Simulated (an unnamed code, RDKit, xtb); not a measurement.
# Isomers of C5H5BrO2, a sample narrowed down, part 2 of 2

A sample of isomers of C5H5BrO2 is drawn. Aim: find which of them has the lowest free energy at 298.15 K, then its properties. The sample is small against all isomers, and the most stable one of this formula need not be in it.

xtb, the unnamed code and PySCF; isolated molecules. Earlier steps stand in the parts before.

### Step 7. Harmonic analysis of the finalists

The lowest few in one piece go on as finalists. In this search the thermal terms come from GFN2-xTB at its own nearest minimum. The first, c565a:

start.xyz reads:

```xyz
13
c565a
C      0.152698    -0.054298     0.400368
C     -0.733341    -1.037461    -1.460615
C     -0.186882    -2.106553    -0.572195
C      0.333747    -1.529300     0.521622
C      1.002654    -2.072604     1.728393
Br     1.161110    -4.014606     1.722870
O      0.481235     0.809864     1.167711
O     -0.482611     0.189036    -0.787000
H     -1.820428    -1.140802    -1.632062
H     -0.241814    -1.013995    -2.450400
H     -0.218979    -3.173987    -0.799781
H      2.020601    -1.666689     1.825945
H      0.449041    -1.797324     2.638481
```

The run is started by

```console
$ xtb start.xyz --gfn 2 --ohess tight
```

Log, shortened:

```text
* xtb version 6.7.1
[...]
          :  # basis functions                  43          :
[...]
          :  # electrons                        44          :
[...]
          :  Hamiltonian                  GFN2-xTB          :
[...]
          :  net charge                          0          :
          :  unpaired electrons                  0          :
[...]
   *** convergence criteria satisfied after 13 iterations ***
[...]
   *** GEOMETRY OPTIMIZATION CONVERGED AFTER 6 ITERATIONS ***
[...]
   *** convergence criteria satisfied after 3 iterations ***
[...]
         ::                     SUMMARY                     ::
         :::::::::::::::::::::::::::::::::::::::::::::::::::::
         :: total energy             -25.463260692935 Eh    ::
         :: gradient norm              0.000290998676 Eh/a0 ::
         :: HOMO-LUMO gap              3.452636295894 eV    ::
         ::.................................................::
         :: SCC energy               -25.713825818758 Eh    ::
         :: -> isotropic ES            0.047988133226 Eh    ::
         :: -> anisotropic ES          0.000579555413 Eh    ::
         :: -> anisotropic XC         -0.001238096287 Eh    ::
         :: -> dispersion             -0.010082924907 Eh    ::
         :: repulsion energy           0.250565125824 Eh    ::
         :: add. restraining           0.000000000000 Eh    ::
         :: total charge               0.000000000000 e     ::
         :::::::::::::::::::::::::::::::::::::::::::::::::::::
[...]
        22        2.0000           -0.4212526             -11.4629 (HOMO)
        23                         -0.2943715              -8.0103 (LUMO)
[...]
molecular dipole:
                 x           y           z       tot (Debye)
 q only:       -0.402      -0.792      -0.895
   full:       -0.497      -0.214      -0.984       2.854
molecular quadrupole (traceless):
[...]
          | TOTAL ENERGY              -25.463260693026 Eh   |
          | TOTAL ENTHALPY            -25.365100941153 Eh   |
          | TOTAL FREE ENERGY         -25.407408981611 Eh   |
          | GRADIENT NORM               0.000291901258 Eh/α |
[...]
```

Hardware: 4 threads of Arm Neoverse V1, shared host.

### Step 8. Zero-point energy and free-energy terms

As xtb prints them, at 298.15 K, with its own treatment of low modes:

```tsv
label	SMILES	spin	lowest mode (cm⁻¹)	zero-point (kcal/mol)	G − E (kcal/mol)
c565a	O=C1OCC=C1CBr	singlet	30	56.3	35.0
c273b	O=C(O)[C@@H]1C=C(Br)C1	singlet	37	56.0	34.5
c549a	OCc1coc(Br)c1	singlet	45	56.3	35.0
```

### Step 9. Energies at the top level

Each finalist gets a single point at CCSD(T)/def2-SVP + MP2/def2-TZVPP - MP2/def2-SVP.

c565a, CCSD(T)/def2-SVP:

input.yaml reads:

```yaml
crystal:
  periodic: [false, false, false]
  atoms:
    - {symbol: C, position_ang: [0.152698, -0.054298, 0.400368]}
    - {symbol: C, position_ang: [-0.733341, -1.037461, -1.460615]}
    - {symbol: C, position_ang: [-0.186882, -2.106553, -0.572195]}
    - {symbol: C, position_ang: [0.333747, -1.529300, 0.521622]}
    - {symbol: C, position_ang: [1.002654, -2.072604, 1.728393]}
    - {symbol: Br, position_ang: [1.161110, -4.014606, 1.722870]}
    - {symbol: O, position_ang: [0.481235, 0.809864, 1.167711]}
    - {symbol: O, position_ang: [-0.482611, 0.189036, -0.787000]}
    - {symbol: H, position_ang: [-1.820428, -1.140802, -1.632062]}
    - {symbol: H, position_ang: [-0.241814, -1.013995, -2.450400]}
    - {symbol: H, position_ang: [-0.218979, -3.173987, -0.799781]}
    - {symbol: H, position_ang: [2.020601, -1.666689, 1.825945]}
    - {symbol: H, position_ang: [0.449041, -1.797324, 2.638481]}
basis:
  gaussian:
    orbitals: def2-SVP
total_charge: 0
correlation:
  method: ccsd_t
  frozen_orbitals: {H: 0, C: 1, O: 1, Br: 9}
```

The run is started by

```console
$ dft run input.yaml --threads 4 --pin off --max-ram 7830MiB --events-out events.jsonl --progress --plain --runs-dir runs
```

Log, shortened:

```text
Warning: RAYON_NUM_THREADS=4 ignored (pool sized by the plan → 4); use --threads N
Functional definition: HF
  name "HF"
[...]
1553 factors; integrals over basis functions are off by at most 1.2e-3 eV
[...]
mean field -79288.85373386 eV, -2913.8116308039 hartree, gradient 1.1e-6 eV, S^2 0.000000; 0 other end points of the search recorded, 0 dependent functions left out
16 core orbitals not correlated: weight in the atoms' cores, before any rotation towards them, 1.000 or more for the frozen orbitals, at most 0.000 for the correlated occupied ones
reference -79288.85373386 eV, -2913.8116308039 hartree; 27, 27 occupied and 112, 112 virtual orbitals, 1553 factors
second order -33.82381560 eV of doubles, -0.00000000 eV of singles
cycle   1  -33.78706933 eV  change    3.7e-2 eV  update   1.4e-1
[...]
cycle  10  -34.88959477 eV  change   -2.3e-5 eV  update   2.7e-5
perturbative correction -1.21522519 eV, -0.0446587022 hartree
Total energy: -79324.95855382 eV, -2915.1384584648 hartree
```

Run time: 61 s. Hardware: 4 threads of Arm Neoverse V1, shared host; peak memory 1.6 GiB.

### Step 10. c565a at MP2/def2-TZVPP

Changes to input.yaml since step 9:

```diff
@@ -17,7 +17,5 @@
 basis:
-  gaussian:
-    orbitals: def2-SVP
+  gaussian: {orbitals: def2-TZVPP}
 total_charge: 0
-correlation:
-  method: ccsd_t
-  frozen_orbitals: {H: 0, C: 1, O: 1, Br: 9}
+magnetization: {spin_polarized: false, initial_magnetization: 0}
+correlation: {method: mp2, frozen_orbitals: {H: 0, C: 1, O: 1, Br: 9}}
```

The run is started by

```console
$ dft run input.yaml --threads 4 --pin off --max-ram 7830MiB --events-out events.jsonl --progress --plain --runs-dir runs
```

Log:

```text
Warning: RAYON_NUM_THREADS=4 ignored (pool sized by the plan → 4); use --threads N
[... 2 set-up lines as earlier in the session ...]
  exchange = exact_x
  correlation = 0
2101 factors; integrals over basis functions are off by at most 1.1e-3 eV
mean field evaluation 1: about -79302.8774 eV, gradient 4.5e1 eV
mean field evaluation 2: about -79303.3448 eV, gradient 4.6e1 eV
mean field evaluation 4: about -79308.1352 eV, gradient 6.4e0 eV
mean field evaluation 8: about -79308.2656 eV, gradient 5.8e-1 eV
mean field evaluation 16: about -79308.2682 eV, gradient 5.1e-6 eV
mean field -79308.26822958 eV, -2914.5251003620 hartree, gradient 5.1e-6 eV, S^2 0.000000; 0 other end points of the search recorded, 0 dependent functions left out
16 core orbitals not correlated: weight in the atoms' cores, before any rotation towards them, 1.000 or more for the frozen orbitals, at most 0.000 for the correlated occupied ones
reference -79308.26822958 eV, -2914.5251003620 hartree; 27, 27 occupied and 292, 292 virtual orbitals, 2101 factors
second order -41.57043366 eV of doubles, -0.00000000 eV of singles
Total energy: -79349.83866323 eV, -2916.0527856213 hartree
```

Run time: 12 s. Hardware: 4 threads of Arm Neoverse V1, shared host; peak memory 1.3 GiB.

### Step 11. c273b at CCSD(T)/def2-SVP

input.yaml reads:

```yaml
crystal:
  periodic: [false, false, false]
  atoms:
    - {symbol: C, position_ang: [0.142986, -0.043484, 0.638220]}
    - {symbol: C, position_ang: [0.548495, -0.780556, -0.616651]}
    - {symbol: C, position_ang: [-0.375009, -1.944895, -0.978304]}
    - {symbol: C, position_ang: [0.622168, -2.832269, -0.819810]}
    - {symbol: C, position_ang: [1.684836, -1.833075, -0.440567]}
    - {symbol: Br, position_ang: [0.728814, -4.689214, -1.022917]}
    - {symbol: O, position_ang: [0.596058, -0.212644, 1.743765]}
    - {symbol: O, position_ang: [-0.849220, 0.831539, 0.375628]}
    - {symbol: H, position_ang: [-1.087124, 1.239064, 1.227185]}
    - {symbol: H, position_ang: [0.702034, -0.058887, -1.438824]}
    - {symbol: H, position_ang: [-1.430774, -1.995595, -1.250398]}
    - {symbol: H, position_ang: [2.518565, -1.735816, -1.154500]}
    - {symbol: H, position_ang: [2.068050, -1.908066, 0.588087]}
basis:
  gaussian: {orbitals: def2-SVP}
correlation: {method: ccsd_t, frozen_orbitals: {H: 0, C: 1, O: 1, Br: 9}}
```

The run is started by

```console
$ dft run input.yaml --threads 4 --pin off --max-ram 7830MiB --events-out events.jsonl --progress --plain --runs-dir runs
```

Log, shortened:

```text
Warning: RAYON_NUM_THREADS=4 ignored (pool sized by the plan → 4); use --threads N
[... 2 set-up lines as earlier in the session ...]
[...]
1549 factors; integrals over basis functions are off by at most 1.6e-3 eV
[...]
mean field -79287.92603995 eV, -2913.7775386815 hartree, gradient 9.0e-6 eV, S^2 0.000000; 0 other end points of the search recorded, 0 dependent functions left out; unrestricted orbitals would lower it
16 core orbitals not correlated: weight in the atoms' cores, before any rotation towards them, 1.000 or more for the frozen orbitals, at most 0.000 for the correlated occupied ones
reference -79287.92603995 eV, -2913.7775386815 hartree; 27, 27 occupied and 112, 112 virtual orbitals, 1549 factors
second order -34.09988045 eV of doubles, -0.00000000 eV of singles
cycle   1  -33.99459485 eV  change    1.1e-1 eV  update   1.4e-1
[...]
cycle   9  -35.08156984 eV  change   -2.1e-5 eV  update   3.8e-5
perturbative correction -1.22295385 eV, -0.0449427249 hartree
Total energy: -79324.23056363 eV, -2915.1117053189 hartree
```

Run time: 58 s. Hardware: 4 threads of Arm Neoverse V1, shared host; peak memory 1.6 GiB.

For c273b, c549a the log finds that unrestricted Hartree-Fock orbitals lie lower, a sign to watch the closed-shell reference there.

### Step 12. Putting it together

Energies in kcal/mol from c565a; G adds the thermal terms to the CCSD(T)/def2-SVP + MP2/def2-TZVPP - MP2/def2-SVP energy. The columns left of the relaxed level are at the tight-binding geometries.

```tsv
label	SMILES	spin	GFN2-xTB	HF/STO-3G	r2SCAN-D4/def2-SVP	r2SCAN-D4/def2-SVP, relaxed	HF/def2-SVP	MP2/def2-SVP	CCSD(T)/def2-SVP + MP2/def2-TZVPP - MP2/def2-SVP	G	share at equilibrium	T1
c565a	O=C1OCC=C1CBr	singlet	0.0	0.0	0.0	0.0	0.0	0.0	0.0	0.0	100.0 %	0.013
c273b	O=C(O)[C@@H]1C=C(Br)C1	singlet	21.4	31.9	20.2	19.8	21.4	15.0	18.2	17.6	< 0.1 %	0.012
c549a	OCc1coc(Br)c1	singlet	10.3	12.0	26.2	24.5	30.0	21.4	22.6	22.6	< 0.1 %	0.011
```

Lowest found: c565a, `O=C1OCC=C1CBr`, a singlet. Bond lengths: C2–C3 1.494 Å, C1–C4 1.491 Å, C3–C4 1.342 Å, C4–C5 1.483 Å, C5–Br6 1.948 Å, C1–O7 1.201 Å, C1–O8 1.368 Å, C2–O8 1.422 Å, C2–H9 1.105 Å, C2–H10 1.105 Å, C3–H11 1.092 Å, C5–H12 1.100 Å, C5–H13 1.100 Å. Some angles: C2–C3–C4 108.6°, C3–C2–O8 105.7°, C1–C4–C3 108.2°, C1–C4–C5 118.9°, C3–C4–C5 132.9°, C4–C1–O7 128.8°, C4–C1–O8 107.6°, O7–C1–O8 123.6°, C4–C5–Br6 113.5°, C1–O8–C2 109.9°.

```xyz
13

C     0.1527   -0.0543    0.4004
C    -0.7333   -1.0375   -1.4606
C    -0.1869   -2.1066   -0.5722
C     0.3337   -1.5293    0.5216
C     1.0027   -2.0726    1.7284
Br    1.1611   -4.0146    1.7229
O     0.4812    0.8099    1.1677
O    -0.4826    0.1890   -0.7870
H    -1.8204   -1.1408   -1.6321
H    -0.2418   -1.0140   -2.4504
H    -0.2190   -3.1740   -0.7998
H     2.0206   -1.6667    1.8259
H     0.4490   -1.7973    2.6385
```

### Step 13. Results

This closing draws on all 2 parts.

```
                                 quantity                                                                    value
                   lowest structure found                                                   O=C1OCC=C1CBr, singlet
                            next finalist               O=C(O)[C@@H]1C=C(Br)C1, singlet, 17.6 kcal/mol higher in G
share at equilibrium, among the finalists                                                                  100.0 %
                                   funnel  27 starts, 26 minima at GFN2-xTB, 8 screening runs, 3 relaxed, 3 ranked
```

**Reading.** `O=C1OCC=C1CBr` comes out lowest. The margin of 17.6 kcal/mol over the next finalist is beyond the usual error of the last level; it says nothing of structures that weren't ranked. GFN2-xTB, HF/STO-3G, r2SCAN-D4/def2-SVP, r2SCAN-D4/def2-SVP, relaxed, HF/def2-SVP and MP2/def2-SVP already put its bonding pattern lowest among the structures in one piece. The search is not exhaustive (a finite list of starts, one conformer a finalist), so a lower isomer can't be ruled out. Only 14 drawn patterns were tried, so whole families of isomers are missing, and the result ranks this sample alone. The lowest isomer need not be the one that is made and kept in a bottle, which depends on barriers.
